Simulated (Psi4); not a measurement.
# SiH3Se (SMILES [SiH2][SeH]), step by step, part 2 of 2

Psi4 1.11. The steps go on from the part before.

## Step 3: Vibrational wavenumbers at UB97-3c/def2-mTZVP (density fitting) (run 2)

h3sesi.in

```
memory 1600 mb

molecule {
  0 2
  Si     0.059821    -0.802436     0.213132
  Se     0.777581     1.185729    -0.664081
  H     -1.311424    -0.656900     0.782630
  H      0.011133    -1.717800    -0.959026
  H      0.464938     1.941643     0.560576
}

set reference uks
set t 600.0
set rotational_symmetry_number 1

frequencies("b97-3c")
```

Run with:

```
$ psi4 -n 1 h3sesi.in h3sesi.out
```

h3sesi.out, cut to the lines that bear on the results:

```text
[...]
  Running in c1 symmetry.
[...]
  Nuclear repulsion =  147.088662910488125
[...]
  Multiplicity = 2
[...]
  Nalpha       = 26
  Nbeta        = 25
[...]
    Number of basis functions: 67
[...]
   @DF-UKS iter   1: -2692.69000737685474   -1.68231e+00   3.34502e-02 ADIIS/DIIS
[...]
   @DF-UKS iter  15: -2693.61468811613486   -9.09495e-13   5.63475e-09 DIIS
[...]
   @S^2 Observed:                7.539016336E-01
[...]
  @DF-UKS Final Energy: -2693.61468811613486
   => Energetics <=
    Nuclear Repulsion Energy =            147.1071818972682763
    One-Electron Energy =               -4041.1738191610206741
    Two-Electron Energy =                1310.4847379903530964
    DFT Exchange-Correlation Energy =    -110.0148798573726765
    Empirical Dispersion Energy =          -0.0179089853626103
    VV10 Nonlocal Energy =                  0.0000000000000000
    Total Energy =                      -2693.6146881161348574
[...]
  -Total Gradient:
     Atom            X                  Y                   Z
    ------   -----------------  -----------------  -----------------
       1        0.000039317491    -0.000209832105    -0.000449906008
       2       -0.000143754102     0.000257219257     0.000542066257
       3       -0.000036718864    -0.000054265556    -0.000025930865
       4       -0.000056277949     0.000242496022     0.000390205071
       5        0.000145945005    -0.000286388030    -0.000535394046
[...]
  ==> Harmonic Vibrational Analysis <==
[...]
  Freq [cm^-1]                 241.4368            379.1922            519.2524
[...]
  IR activ [km/mol]             5.9963             13.1158             11.1437
[...]
  Freq [cm^-1]                 627.9014            750.6197            894.4357
[...]
  IR activ [km/mol]            28.9383              3.3500             95.7316
[...]
  Freq [cm^-1]                2107.9032           2154.8014           2327.6064
[...]
  IR activ [km/mol]            91.8254             118.8449            14.6108
[...]
  Total E_0, Enthalpy at 0 [K]                                                        -2693.59190095 [Eh]
[...]
  Total H, Enthalpy at  600.00 [K]                                                    -2693.57858433 [Eh]
[...]
  Total G, Gibbs energy at  600.00 [K]                                                -2693.65540282 [Eh]
[...]
```

On the terminal:

```text
Warning: used thermodynamics relations inappropriate for low-frequency modes: ['241.4368' '379.1922' '519.2524']
```

Run time: 3.1 min. Hardware: 1 thread of Intel Xeon Platinum 8259CL at 2.50GHz (Skylake/Cascade Lake), shared host; peak memory 0.47 GiB.

## Step 4: A single-point energy at UMP2/def2-TZVPP (density fitting, density fitting for correlation) (run 3)

input.inp

```
memory 1.6 GB

molecule {
  0 2
  Si     0.059821    -0.802436     0.213132
  Se     0.777581     1.185729    -0.664081
  H     -1.311424    -0.656900     0.782630
  H      0.011133    -1.717800    -0.959026
  H      0.464938     1.941643     0.560576
}

set {
  basis           def2-TZVPP
  reference       uhf
  num_frozen_docc 14
}

E, wfn = energy('mp2', return_wfn=True)
```

Run with:

```
$ psi4 -i input.inp -o input.out -n 1
```

input.out, cut to the lines that bear on the results:

```text
[...]
  Running in c1 symmetry.
[...]
  Nuclear repulsion =  147.088662910488125
[...]
  Multiplicity = 2
[...]
  Nalpha       = 26
  Nbeta        = 25
[...]
    Number of basis functions: 132
[...]
   @DF-UHF iter   1: -2689.94314078159914   -2.72992e+00   1.34951e-02 DIIS/ADIIS
[...]
   @DF-UHF iter  14: -2690.51758616933148   -2.68301e-11   9.76049e-09 DIIS
[...]
   @S^2 Observed:                7.578029334E-01
[...]
    Orbital Energies [Eh]
    ---------------------
    Alpha Occupied:
       1A   -460.832548     2A    -68.810812     3A    -60.636714
       4A    -54.237566     5A    -54.237228     6A    -54.236529
       7A     -8.902254     8A     -6.636324     9A     -6.634202
      10A     -6.630770    11A     -6.159279    12A     -4.270985
      13A     -4.262199    14A     -4.261604    15A     -2.625608
      16A     -2.624048    17A     -2.619736    18A     -2.616921
      19A     -2.616418    20A     -0.926071    21A     -0.707336
      22A     -0.534046    23A     -0.487403    24A     -0.447862
      25A     -0.391396    26A     -0.321213
    Alpha Virtual:
[...]
  @DF-UHF Final Energy: -2690.51758616933148
   => Energetics <=
    Nuclear Repulsion Energy =            147.0886629104881251
    One-Electron Energy =               -4040.3724519046695605
    Two-Electron Energy =                1202.7662028248500974
    Total Energy =                      -2690.5175861693314801
  UHF NO Occupations:
  HONO-2 :   24  A 1.9994069
  HONO-1 :   25  A 1.9971269
[...]
 Multipole Moments:
 ------------------------------------------------------------------------------------
     Multipole            Electronic (a.u.)      Nuclear  (a.u.)        Total (a.u.)
 ------------------------------------------------------------------------------------
 L = 1.  Multiply by 2.5417464519 to convert [e a0] to [Debye]
 Dipole X            :          4.6209196           -4.7535091           -0.1325895
 Dipole Y            :          8.1538731           -8.3146628           -0.1607897
 Dipole Z            :         -3.9355898            4.2930687            0.3574789
 Magnitude           :                                                    0.4137928
[...]
```

It took 4.2 s on 1 thread of Intel Xeon Platinum 8259CL at 2.50GHz (Skylake/Cascade Lake), shared host; peak memory 0.28 GiB.

## Step 5: What came out

This closing draws on all 2 parts.

| quantity | value |
| --- | --- |
| run 1, UB97-3c/def2-mTZVP: total energy at the end | -2693.61469 Eh |
| run 1, UB97-3c/def2-mTZVP: dipole moment | 0.78 D |
| run 1, UB97-3c/def2-mTZVP: HOMO energy (highest over α and β) | -4.96 eV |
| run 1, UB97-3c/def2-mTZVP: LUMO energy (lowest over α and β) | -3.71 eV |
| run 1, UB97-3c/def2-mTZVP: ⟨S²⟩ | 0.754 |
| run 2, UB97-3c/def2-mTZVP: lowest harmonic wavenumber | 241 cm⁻¹ |
| run 2, UB97-3c/def2-mTZVP: highest harmonic wavenumber | 2328 cm⁻¹ |
| run 2, UB97-3c/def2-mTZVP: zero-point energy | 59.8 kJ/mol |
| run 2, UB97-3c/def2-mTZVP: ideal-gas entropy at 600 K (symmetry number 1 as used) | 80.3 cal/(mol K) |
| run 3, UMP2/def2-TZVPP: total energy | -2690.89954 Eh |
| run 3, UMP2/def2-TZVPP: HOMO energy (Hartree–Fock orbitals) (highest over α and β) | -8.74 eV |
| run 3, UMP2/def2-TZVPP: LUMO energy (Hartree–Fock orbitals) (lowest over α and β) | 0.89 eV |
| run 3, UMP2/def2-TZVPP: correlation energy (14 core orbitals frozen) | -382.0 mEh |
| run 3, UMP2/def2-TZVPP: ⟨S²⟩ of the reference determinant | 0.758 |

The optimisation (run 1, UB97-3c/def2-mTZVP) took 3 steps and changed the energy by -0.003 eV. All 9 modes (run 2, UB97-3c/def2-mTZVP) are real, so the shape is a minimum at this level.
